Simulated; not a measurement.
# TiH3: one candidate structure

Aim: relax TiH3 from this start, TiAl3 (D0_22) type (I4/mmm, No. 139), and see where it ends.

Computed with an electronic-structure code (DFT r2SCAN, scalar-relativistic, plane waves, PAW, unless a step's input says otherwise).

## Step 1: The structure to begin with

It takes space group I4/mmm (No. 139, tetragonal). The conventional cell has a = 3.088 Å, b = 3.088 Å, c = 6.897 Å, α = 90.00°, β = 90.00°, γ = 90.00°. Ti (site symmetry 4/mmm) has 12 H at 2.18 to 2.31 Å as nearest neighbours. H (site symmetry 4/mmm) has 4 Ti at 2.18 Å as nearest neighbours. H (site symmetry -4m2) is surrounded by 8 H at 2.18 to 2.31 Å and 4 Ti at 2.31 Å.

As a file:

```
CELL_PARAMETERS angstrom
-1.54383 1.54383 3.44856
1.54383 -1.54383 3.44856
1.54383 1.54383 -3.44856
ATOMIC_POSITIONS crystal
Ti 0.00000 0.00000 0.00000
H 0.50000 0.50000 0.00000
H 0.25000 0.75000 0.50000
H 0.75000 0.25000 0.50000
```

## Step 2: Quick check of gap, pressure and forces

input.yaml reads:

```yaml
crystal:
  lattice:
    - [-1.5438317712, 1.5438317712, 3.4485592811]
    - [1.5438317712, -1.5438317712, 3.4485592811]
    - [1.5438317712, 1.5438317712, -3.4485592811]
  atoms:
    - { symbol: Ti, position: [0.0, 0.0, 0.0] }
    - { symbol: H, position: [0.5, 0.5, 0.0] }
    - { symbol: H, position: [0.25, 0.75, 0.5] }
    - { symbol: H, position: [0.75, 0.25, 0.5] }
basis:
  ecutwfc: 500
kpoints:
  mp_grid: { grid: [8, 8, 8] }
hamiltonian:
  xc: r2scan
scf:
  occupations: { method: gaussian, width: 0.1 }
  lower_state_search: "off"
output:
  forces: true
  stress: true
  eigenvalues: true
```

On the command line:

```sh
$ dft run input.yaml --threads 1 --pin off --max-ram 2560MiB --backend cpu --events-out ev --progress --plain --runs-dir out
```

The program printed:

```text
[... 34 lines left out ...]
SCF 1 converged in 7 iterations: F = -2551.834091 eV  dr2 = 4.33e-8
SCF converged after 7 iterations
Free energy (F): -2551.834091 eV
Harris-Foulkes:  -2551.834091 eV  (|F-HF|=8.38e-9)
Internal energy: -2551.828276 eV  (E = F + TS)
E sigma→0 (E₀):  -2551.831183 eV
Entropy (-TS):   -0.005814 eV (-1.454 meV/atom)
Fermi energy:    7.474415 eV
--- Per-component energies (eV) ---
  E_band       = -250.816462
  E_kinetic    = 303.945682
  E_local      = -1074.108043  (includes V_loc(G=0)·N_el)
  E_nonlocal   = 10.873639
  E_hartree    = 422.435236
  E_xc         = -117.480450
  E_vxc        = -166.963452  (∫ρ·V_xc dr)
  E_paw        = -1057.024183  (= ΣΔE_a)
  E_vpaw       = -180.120342  (= ΣTr[D̂ρ^β])
  E_aug_tail   = -0.001068  (compensation charges beyond the density's cutoff)
  E_vtau       = 10.692806  (kinetic-family band-sum trace: ∫τ·v_τ [+ j·A + Jᵃ·Aᵃ] dr)
  E_ewald      = -1040.215633
  E_core_change = -0.253457  (= ΣΔE_core)
  E_smearing   = -0.005814  (= −TS)
  E_closure    = 0.000000  (closes the sum)
  Σ components = -2551.834091   (vs F -2551.834091, Δ=0.00e0)
--- Forces (eV/Å), atoms counted from 1 ---
  atom   1  Ti     0.00000000     0.00000000    -0.00000000
  atom   2  H      0.00000000     0.00000000     0.00000000
  atom   3  H      0.00000000     0.00000000     0.00000000
  atom   4  H      0.00000000     0.00000000     0.00000000
  max |Σ_I F_I| component: 5.92e-31 eV/Å
--- Stress (GPa, compression-positive) ---
      -22.649635       0.000000      -0.000000
        0.000000     -22.649635      -0.000000
        0.000000       0.000000     -32.743044
  P = ⅓ Tr σ = -26.0141 GPa (-260.141 kbar)
--- Band table (eV; the first three rows and the last of 59) ---
  k-point 0: bands = ["-53.0436", "-28.3454", "-27.9852", "-27.9852", "-2.4252", "4.2197", "6.1522", "8.2102", "8.2102", "9.0665", "9.2587", "11.6091"]
  k-point 1: bands = ["-53.0376", "-28.3412", "-28.0161", "-28.0114", "-1.9144", "4.5807", "6.4133", "6.5992", "7.9440", "8.7848", "10.2396", "11.1398"]
  k-point 2: bands = ["-53.0232", "-28.3313", "-28.0854", "-28.0745", "-0.5155", "4.8314", "5.0487", "7.2040", "7.6099", "7.7581", "11.0150", "11.0456"]
  k-point 58: bands = ["-53.0420", "-28.3742", "-27.9880", "-27.9880", "0.3098", "0.6831", "4.9127", "8.7012", "8.7121", "8.7121", "9.2942", "11.3402"]
```

Wall time 4.9 s (1 thread of Arm Neoverse V1, shared host); peak memory 0.41 GiB.

The probe gives pressure -26.0 GPa, largest force 0.00 eV/Å, gap on this mesh none (metal). Stress or forces are large, so a loose relaxation on a coarse mesh comes first.

## Step 3: A loose first relaxation

Changes to input.yaml since step 2:

```diff
@@ -23 +23,6 @@
   eigenvalues: true
+relax:
+  adjacent_minimum: "off"
+  f_tol: 0.04
+  max_steps: 70
+  cell: { stress_tol: 0.4 }
```

On the command line:

```sh
$ dft run input.yaml --threads 1 --pin off --max-ram 2560MiB --backend cpu --events-out ev --progress --plain --runs-dir out
```

The program printed:

```text
Warning: RAYON_NUM_THREADS=1 ignored (pool sized by the plan → 1); use --threads N
Engine: dft, aarch64-unknown-linux-gnu
Pseudopotentials: kind: paw
Pseudopotential: Ti, paw, valence charge 12, recommended cutoff 500 eV (meta_gga), Ti.paw
Pseudopotential: H, paw, valence charge 1, recommended cutoff 500 eV (meta_gga), H.paw
Functional definition: r2SCAN
  parameter k0 = 0.174
  parameter k1 = 0.065
  parameter a1 = 4.9479
  exchange = r2scan_x(k0 = k0, k1 = k1, a1 = a1)
  correlation = r2scan_c
Crystal: 4 atoms, lattice volume = 32.877 Å³
Basis set: ecut = 500 eV, 841 PW (Γ), exchange–correlation on 120×120×120 points (64 copies of the dense FFT grid, shifted against one another)
Bands: 12, of which v1, the nominal top of the filled ones, is band 8 counted from 1 (7 counted from 0)
Symmetry: 16 space group operations
Space group: I4/mmm (ITA 139), of the structure as read, at distance tolerance 3.2e-5 Å
k-points: 59 of 512
Non-local potential: Ti, projectors of the file, l = 0: 3, l = 1: 2, l = 2: 3, l = 3: 1
Non-local potential: H, projectors of the file, l = 0: 2, l = 1: 1
PAW form: soft (Blöchl's): semilocal exchange-correlation on the pseudo side does not see the compensation charge
PAW frozen core: Ti, regenerated for the run's functional (the file was generated under x = pbe(κ = 0.804, μ = 0.2195149727645171), c = pbe(β = 0.06672455060314922))
PAW one-centre angular grid: Ti, 590 points (default); XC on 160 Gauss nodes
PAW one-centre angular grid: H, 302 points (default); XC on 160 Gauss nodes
Initial density: superposition of atomic densities (neutral atoms: chi_scale 0, normalization atom), corrected by the library's trained network
Initial wavefunctions: pseudopotential atomic-orbital guess
Functional: x = r2scan, c = r2scan; τ floored in thin density (d = 2e-4 eV/Å³)
SCF iter   1: F=-2551.683136 eV  HF=-2551.834490 eV  |F-HF|=1.51e-1  |Δ(HF+E_count)|=         —  Δρ=2.49e-2  dr2=2.39e-1  dr2_τ=2.45e-2  ethr=1.77e-3  ⟨swp⟩=4.2  Hψ=3989  notcnv=0
preconditioner: auto → Kerker (q_TF=auto, 2.394 Å⁻¹)  [metal: Δε(μ)=0.020 eV  Ē_g=5.960 eV  σ=0.100 eV  W_gap=0.11  n_scr=10 (ndim 8)  ℏωp=17.1 eV  f_vac=0.000  D(μ)=1.21/eV (n_scr^D=10)]
SCF iter   2: F=-2551.830819 eV  HF=-2551.832211 eV  |F-HF|=1.39e-3  |Δ(HF+E_count)|=   2.28e-3  Δρ=6.73e-3  dr2=1.24e-2  dr2_τ=2.66e-3  ethr=1.60e-3  ⟨swp⟩=3.0  Hψ=1923  notcnv=0  defer=14
SCF iter   3: F=-2551.833215 eV  HF=-2551.833057 eV  |F-HF|=1.58e-4  |Δ(HF+E_count)|=   8.46e-4  Δρ=3.73e-3  dr2=3.87e-3  dr2_τ=1.93e-4  ethr=8.25e-5  ⟨swp⟩=2.0  Hψ=1173  notcnv=0  defer=14
SCF iter   4: F=-2551.834048 eV  HF=-2551.834002 eV  |F-HF|=4.61e-5  |Δ(HF+E_count)|=   9.45e-4  Δρ=7.84e-4  dr2=2.04e-4  dr2_τ=8.04e-6  ethr=2.58e-5  ⟨swp⟩=2.2  Hψ=1412  notcnv=0  defer=14
SCF iter   5: F=-2551.834092 eV  HF=-2551.834089 eV  |F-HF|=3.53e-6  |Δ(HF+E_count)|=   8.64e-5  Δρ=2.13e-4  dr2=1.09e-5  dr2_τ=3.70e-7  ethr=1.36e-6  ⟨swp⟩=2.1  Hψ=1133  notcnv=0  defer=14
SCF iter   6: F=-2551.834090 eV  HF=-2551.834090 eV  |F-HF|=2.56e-7  |Δ(HF+E_count)|=   1.55e-6  Δρ=3.03e-5  dr2=3.00e-7  dr2_τ=1.43e-8  ethr=7.24e-8  ⟨swp⟩=2.1  Hψ=903  notcnv=0  defer=14
SCF iter   7: F=-2551.834091 eV  HF=-2551.834091 eV  |F-HF|=8.36e-9  |Δ(HF+E_count)|=   3.27e-7  Δρ=9.58e-6  dr2=4.32e-8  dr2_τ=7.86e-10  ethr=6.67e-10  ⟨swp⟩=5.7  Hψ=3067  notcnv=0
SCF 1 converged in 7 iterations: F = -2551.834091 eV  dr2 = 4.32e-8
relax step   1: F+E_penalty+E_count = -2551.83409050 eV  Δ(F+E_penalty+E_count) = +0.000e0 eV  max|allowed force component| = 2.033e-20 eV/Å  Δτ_max = 0.0000 Å  P = -26.014 GPa  Ω = 32.877 Å³  (7 SCF iters, dr2 threshold 1.00e-7 eV, accepted)
Crystal: 4 atoms, lattice volume = 29.258 Å³
Basis set: ecut = 500 eV, 735 PW (Γ), exchange–correlation on 120×120×120 points (64 copies of the dense FFT grid, shifted against one another)
Initial density: handed on by an earlier stage of this run
Initial wavefunctions: those handed on with the density
iter 1 solved again at ethr=1.94e-4 eV; its pass at ethr=3.10e-3 eV (dr2=2.91e-2 eV) is discarded
SCF iter   1: F=-2552.377817 eV  HF=-2552.164025 eV  |F-HF|=2.14e-1  |Δ(HF+E_count)|=         —  Δρ=1.03e-2  dr2=2.94e-2  dr2_τ=8.58e-2  ethr=1.94e-4  ⟨swp⟩=1.0  Hψ=4916  notcnv=0
preconditioner: auto → Kerker (q_TF=auto, 2.441 Å⁻¹)  [metal: Δε(μ)=0.039 eV  Ē_g=6.450 eV  σ=0.100 eV  W_gap=0.22  n_scr=10 (ndim 8)  ℏωp=18.2 eV  f_vac=0.000  D(μ)=1.04/eV (n_scr^D=10)]
SCF iter   2: F=-2552.399534 eV  HF=-2552.399342 eV  |F-HF|=1.92e-4  |Δ(HF+E_count)|=   2.35e-1  Δρ=5.24e-3  dr2=6.42e-3  dr2_τ=3.53e-4  ethr=1.94e-4  ⟨swp⟩=2.0  Hψ=1653  notcnv=0
SCF iter   3: F=-2552.400617 eV  HF=-2552.400299 eV  |F-HF|=3.18e-4  |Δ(HF+E_count)|=   9.56e-4  Δρ=1.93e-3  dr2=9.85e-4  dr2_τ=7.43e-5  ethr=4.28e-5  ⟨swp⟩=2.3  Hψ=1270  notcnv=0
SCF iter   4: F=-2552.400714 eV  HF=-2552.400659 eV  |F-HF|=5.52e-5  |Δ(HF+E_count)|=   3.60e-4  Δρ=6.25e-4  dr2=1.21e-4  dr2_τ=4.18e-6  ethr=6.57e-6  ⟨swp⟩=1.9  Hψ=1300  notcnv=0
SCF iter   5: F=-2552.400731 eV  HF=-2552.400730 eV  |F-HF|=1.33e-6  |Δ(HF+E_count)|=   7.11e-5  Δρ=1.54e-4  dr2=4.58e-6  dr2_τ=3.36e-7  ethr=8.04e-7  ⟨swp⟩=2.0  Hψ=887  notcnv=0
SCF iter   6: F=-2552.400732 eV  HF=-2552.400732 eV  |F-HF|=3.29e-8  |Δ(HF+E_count)|=   1.89e-6  Δρ=4.76e-5  dr2=6.08e-7  dr2_τ=1.55e-8  ethr=3.06e-8  ⟨swp⟩=2.8  Hψ=1091  notcnv=0
SCF iter   7: F=-2552.400732 eV  HF=-2552.400732 eV  |F-HF|=7.00e-10  |Δ(HF+E_count)|=   1.51e-7  Δρ=5.95e-6  dr2=1.22e-8  dr2_τ=3.12e-10  ethr=2.67e-9  ⟨swp⟩=4.9  Hψ=2799  notcnv=0
SCF 2 converged in 7 iterations: F = -2552.400732 eV  dr2 = 1.22e-8
relax step   2: F+E_penalty+E_count = -2552.40073188 eV  Δ(F+E_penalty+E_count) = -5.666e-1 eV  max|allowed force component| = 1.084e-19 eV/Å  Δτ_max = 0.0000 Å  P = -21.141 GPa  Ω = 29.258 Å³  energy of the carried Pulay correction = +1.959e-3 eV  (7 SCF iters, dr2 threshold 4.00e-7 eV, accepted)
Crystal: 4 atoms, lattice volume = 26.500 Å³
Basis set: ecut = 500 eV, 687 PW (Γ), exchange–correlation on 120×120×120 points (64 copies of the dense FFT grid, shifted against one another)
iter 1 solved again at ethr=1.20e-4 eV; its pass at ethr=3.10e-3 eV (dr2=1.80e-2 eV) is discarded
SCF iter   1: F=-2552.743409 eV  HF=-2552.579110 eV  |F-HF|=1.64e-1  |Δ(HF+E_count)|=         —  Δρ=8.95e-3  dr2=1.81e-2  dr2_τ=6.93e-2  ethr=1.20e-4  ⟨swp⟩=1.0  Hψ=4961  notcnv=0
preconditioner: auto → Kerker (q_TF=auto, 2.481 Å⁻¹)  [metal: Δε(μ)=0.043 eV  Ē_g=7.037 eV  σ=0.100 eV  W_gap=0.24  n_scr=10 (ndim 8)  ℏωp=19.1 eV  f_vac=0.000  D(μ)=0.90/eV (n_scr^D=10)]
SCF iter   2: F=-2552.757199 eV  HF=-2552.757204 eV  |F-HF|=5.03e-6  |Δ(HF+E_count)|=   1.78e-1  Δρ=5.29e-3  dr2=5.31e-3  dr2_τ=2.37e-4  ethr=1.20e-4  ⟨swp⟩=2.0  Hψ=1653  notcnv=0
SCF iter   3: F=-2552.758253 eV  HF=-2552.758049 eV  |F-HF|=2.04e-4  |Δ(HF+E_count)|=   8.45e-4  Δρ=1.30e-3  dr2=3.41e-4  dr2_τ=6.20e-5  ethr=3.54e-5  ⟨swp⟩=2.6  Hψ=1348  notcnv=0
SCF iter   4: F=-2552.758280 eV  HF=-2552.758239 eV  |F-HF|=4.12e-5  |Δ(HF+E_count)|=   1.90e-4  Δρ=5.06e-4  dr2=5.94e-5  dr2_τ=2.09e-6  ethr=2.27e-6  ⟨swp⟩=1.6  Hψ=865  notcnv=0
SCF iter   5: F=-2552.758287 eV  HF=-2552.758287 eV  |F-HF|=3.60e-7  |Δ(HF+E_count)|=   4.80e-5  Δρ=1.09e-4  dr2=2.75e-6  dr2_τ=1.48e-7  ethr=3.96e-7  ⟨swp⟩=2.0  Hψ=887  notcnv=0
SCF iter   6: F=-2552.758288 eV  HF=-2552.758288 eV  |F-HF|=7.67e-8  |Δ(HF+E_count)|=   9.18e-7  Δρ=4.87e-5  dr2=5.77e-7  dr2_τ=1.37e-8  ethr=2.67e-9  ⟨swp⟩=5.3  Hψ=3157  notcnv=0
SCF iter   7: F=-2552.758288 eV  HF=-2552.758288 eV  |F-HF|=8.91e-10  |Δ(HF+E_count)|=   5.53e-8  Δρ=1.37e-5  dr2=3.30e-8  dr2_τ=1.61e-9  ethr=2.67e-9  ⟨swp⟩=5.0  Hψ=2995  notcnv=0
SCF 3 converged in 7 iterations: F = -2552.758288 eV  dr2 = 3.30e-8
relax step   3: F+E_penalty+E_count = -2552.75828781 eV  Δ(F+E_penalty+E_count) = -3.576e-1 eV  max|allowed force component| = 1.016e-20 eV/Å  Δτ_max = 0.0000 Å  P = -14.509 GPa  Ω = 26.500 Å³  energy of the carried Pulay correction = +3.635e-3 eV  (7 SCF iters, dr2 threshold 4.00e-7 eV, accepted)
[... 12 lines left out ...]
relax step   4: F+E_penalty+E_count = -2552.95151217 eV  Δ(F+E_penalty+E_count) = -1.932e-1 eV  max|allowed force component| = 1.355e-20 eV/Å  Δτ_max = 0.0000 Å  P = -6.452 GPa  Ω = 24.329 Å³  energy of the carried Pulay correction = +5.086e-3 eV  (7 SCF iters, dr2 threshold 4.00e-7 eV, accepted)
[... 11 lines left out ...]
relax step   5: F+E_penalty+E_count = -2553.00417271 eV  Δ(F+E_penalty+E_count) = -5.266e-2 eV  max|allowed force component| = 3.134e-20 eV/Å  Δτ_max = 0.0000 Å  P = -1.556 GPa  Ω = 23.166 Å³  energy of the carried Pulay correction = +5.969e-3 eV  (6 SCF iters, dr2 threshold 4.00e-7 eV, accepted)
[... 9 lines left out ...]
relax step   6: F+E_penalty+E_count = -2553.00566842 eV  Δ(F+E_penalty+E_count) = -1.496e-3 eV  max|allowed force component| = 1.016e-20 eV/Å  Δτ_max = 0.0000 Å  P = +0.500 GPa  Ω = 22.877 Å³  energy of the carried Pulay correction = +6.158e-3 eV  (5 SCF iters, dr2 threshold 4.00e-7 eV, accepted)
[... 8 lines left out ...]
relax step   7: F+E_penalty+E_count = -2553.00574363 eV  Δ(F+E_penalty+E_count) = -7.521e-5 eV  max|allowed force component| = 2.168e-19 eV/Å  Δτ_max = 0.0000 Å  P = +0.007 GPa  Ω = 22.947 Å³  energy of the carried Pulay correction = +6.110e-3 eV  (4 SCF iters, dr2 threshold 4.00e-7 eV, accepted)
Basis set: ecut = 500 eV, 615 PW (Γ), exchange–correlation on 108×108×108 points (64 copies of the dense FFT grid, shifted against one another)
Initial wavefunctions: pseudopotential atomic-orbital guess (no wavefunctions were taken with the density)
iter 1 solved again at ethr=3.93e-8 eV; its pass at ethr=3.10e-3 eV (dr2=5.90e-6 eV) is discarded
SCF iter   1: F=-2553.003137 eV  HF=-2553.003108 eV  |F-HF|=2.88e-5  |Δ(HF+E_count)|=         —  Δρ=5.13e-4  dr2=5.52e-6  dr2_τ=9.66e-5  ethr=3.93e-8  ⟨swp⟩=2.1  Hψ=5538  notcnv=0
preconditioner: auto → Kerker (q_TF=auto, 2.542 Å⁻¹)  [metal: Δε(μ)=0.030 eV  Ē_g=7.891 eV  σ=0.100 eV  W_gap=0.17  n_scr=10 (ndim 8)  ℏωp=20.5 eV  f_vac=0.000  D(μ)=0.99/eV (n_scr^D=10)]
SCF iter   2: F=-2553.003141 eV  HF=-2553.003135 eV  |F-HF|=5.42e-6  |Δ(HF+E_count)|=   2.68e-5  Δρ=2.69e-4  dr2=1.63e-6  dr2_τ=2.93e-6  ethr=3.68e-8  ⟨swp⟩=3.0  Hψ=1396  notcnv=0
SCF iter   3: F=-2553.003138 eV  HF=-2553.003138 eV  |F-HF|=6.49e-10  |Δ(HF+E_count)|=   2.83e-6  Δρ=2.44e-5  dr2=9.66e-8  dr2_τ=1.52e-8  ethr=1.08e-8  ⟨swp⟩=2.6  Hψ=1078  notcnv=0
SCF iter   4: F=-2553.003138 eV  HF=-2553.003138 eV  |F-HF|=9.13e-9  |Δ(HF+E_count)|=   4.10e-8  Δρ=8.45e-6  dr2=1.03e-8  dr2_τ=1.85e-9  ethr=6.44e-10  ⟨swp⟩=2.7  Hψ=1176  notcnv=0
SCF iter   5: F=-2553.003138 eV  HF=-2553.003138 eV  |F-HF|=6.23e-10  |Δ(HF+E_count)|=   1.14e-8  Δρ=1.12e-6  dr2=1.45e-10  dr2_τ=1.35e-10  ethr=1.71e-11  ⟨swp⟩=4.1  Hψ=2059  notcnv=0
SCF 8 converged in 5 iterations: F = -2553.003138 eV  dr2 = 1.45e-10
relax step   8: F+E_penalty+E_count = -2553.00313807 eV  Δ(F+E_penalty+E_count) = +2.606e-3 eV  max|allowed force component| = 2.168e-19 eV/Å  Δτ_max = 0.0000 Å  P = -0.066 GPa  Ω = 22.947 Å³  stress off target by 7.76e-2 GPa  SCF on the basis re-selected at this cell (its energy is not comparable with the rows above)  (5 SCF iters)
basis re-selected at this cell: Δ(F+E_penalty+E_count) = +2.606e-3 eV, ΔP = -0.074 GPa vs the last step (what re-selecting the basis moved, of the pressure what is left beyond the Pulay correction that the steps carried, after the strain that the cell walked since its last selection, with what the two solves' SCF thresholds leave and, on support functions, any second-order correction that the steps lacked; it is no measure of the basis error at this ecutwfc). The dense FFT grid was sized anew with the basis: this SCF ran on 27×27×27 points, the steps before it on 30×30×30, so part of this shift can come from that change (see relax.cell in the input reference). This SCF's stress stands 7.76e-2 GPa from its target on what of the cell is left free (relax.cell.stress_tol is 4.00e-1 GPa) and its largest allowed force component is 2.17e-19 eV/Å (relax.f_tol is 4.00e-2 eV/Å): within both
SCF converged after 5 iterations
Free energy (F): -2553.003138 eV
Harris-Foulkes:  -2553.003138 eV  (|F-HF|=6.23e-10)
Internal energy: -2552.998191 eV  (E = F + TS)
E sigma→0 (E₀):  -2553.000665 eV
Entropy (-TS):   -0.004947 eV (-1.237 meV/atom)
Fermi energy:    12.481984 eV
--- Per-component energies (eV) ---
  E_band       = -183.317803
  E_kinetic    = 317.770976
  E_local      = -869.427057  (includes V_loc(G=0)·N_el)
  E_nonlocal   = 11.369604
  E_hartree    = 351.268975
  E_xc         = -122.598666
  E_vxc        = -174.391792  (∫ρ·V_xc dr)
  E_paw        = -1058.323114  (= ΣΔE_a)
  E_vpaw       = -182.183084  (= ΣTr[D̂ρ^β])
  E_aug_tail   = -0.001208  (compensation charges beyond the density's cutoff)
  E_vtau       = 11.006953  (kinetic-family band-sum trace: ∫τ·v_τ [+ j·A + Jᵃ·Aᵃ] dr)
  E_ewald      = -1182.804244
  E_core_change = -0.253457  (= ΣΔE_core)
  E_smearing   = -0.004947  (= −TS)
  E_closure    = 0.000000  (closes the sum)
  Σ components = -2553.003138   (vs F -2553.003138, Δ=0.00e0)
--- Forces (eV/Å), atoms counted from 1 ---
  atom   1  Ti     0.00000000     0.00000000    -0.00000000
  atom   2  H     -0.00000000     0.00000000     0.00000000
  atom   3  H     -0.00000000     0.00000000    -0.00000000
  atom   4  H      0.00000000     0.00000000     0.00000000
  max |Σ_I F_I| component: 1.76e-19 eV/Å
--- Stress (GPa, compression-positive) ---
       -0.060776      -0.000000       0.000000
       -0.000000      -0.060776      -0.000000
        0.000000      -0.000000      -0.077573
  P = ⅓ Tr σ = -0.0664 GPa (-0.664 kbar)
--- Band table (eV; the first three rows and the last of 59) ---
  k-point 0: bands = ["-47.6845", "-22.9036", "-22.5996", "-22.5996", "-0.3949", "9.6416", "10.6939", "12.8071", "12.8071", "13.1757", "14.6270", "18.2604"]
  k-point 1: bands = ["-47.6676", "-22.9025", "-22.6774", "-22.6536", "0.2340", "10.0563", "10.1092", "11.0654", "12.6168", "13.8893", "15.8276", "17.3072"]
  k-point 2: bands = ["-47.6270", "-22.9006", "-22.8465", "-22.7827", "1.9170", "7.7939", "10.1298", "12.1686", "12.4803", "12.5636", "17.1441", "17.8496"]
  k-point 58: bands = ["-47.6601", "-23.1329", "-22.6307", "-22.6307", "3.8672", "4.3578", "7.7353", "14.3622", "14.3622", "14.8088", "15.2425", "18.4768"]
--- Relaxed structure (7 steps of the walk, 7 accepted, 1 SCFs on fresh bases) ---
  F+E_penalty+E_count = -2553.00313807 eV   max|allowed force component| = 2.168e-19 eV/Å   (the final SCF, on the basis selected at the relaxed cell)
  cell:  # Å, volume = 22.9475 Å³
    - [-1.4383149731449432, 1.4383149731449434, 2.7731118154783134]
    - [1.4383149731449432, -1.4383149731449434, 2.7731118154783134]
    - [1.4383149731449432, 1.4383149731449434, -2.7731118154783134]
  atoms:
    - { symbol: Ti, position: [-2.340301779381965e-35, 2.5423880049229374e-34, 2.8117477692161025e-34] }
    - { symbol: H, position: [0.5000000000000001, 0.5000000000000001, 1.001722943688339e-34] }
    - { symbol: H, position: [0.25, 0.7500000000000002, 0.5000000000000001] }
    - { symbol: H, position: [0.7500000000000002, 0.25, 0.5000000000000001] }
```

Wall time 36 s (1 thread of Arm Neoverse V1, shared host); peak memory 0.44 GiB.

Relaxation path:

```
step  E - E(step 1) (eV/cell)  largest force component (eV/Å)  pressure (GPa)  volume (Å³)
   1                   0.0000                          0.0000          -26.01        32.88
   2                  -0.5666                          0.0000          -21.14        29.26
   3                  -0.9242                          0.0000          -14.51        26.50
   4                  -1.1174                          0.0000           -6.45        24.33
   5                  -1.1701                          0.0000           -1.56        23.17
   6                  -1.1716                          0.0000            0.50        22.88
   7                  -1.1717                          0.0000            0.01        22.95
   8                  -1.1690                          0.0000           -0.07        22.95
```

Step 1 is the start. Step 8 repeats the geometry before it on a plane-wave basis chosen anew for that cell, so its energy need not be comparable with the rows above.

Lengths and angles in the start's conventional setting:

|  | before | after | change |
| --- | --- | --- | --- |
| a (Å) | 3.088 | 2.877 | -6.8 % |
| b (Å) | 3.088 | 2.877 | -6.8 % |
| c (Å) | 6.897 | 5.546 | -19.6 % |
| volume (Å³/atom) | 8.22 | 5.74 | -30.2 % |
| shortest distance (Å) | 2.183 | 1.998 | -8.5 % |
| space group (0.01 Å) | I4/mmm | I4/mmm | same |

Forces and stress were held to the start's 16 operations: a distortion of lower symmetry was not tested.

(Part 1 of 2 ends here.)
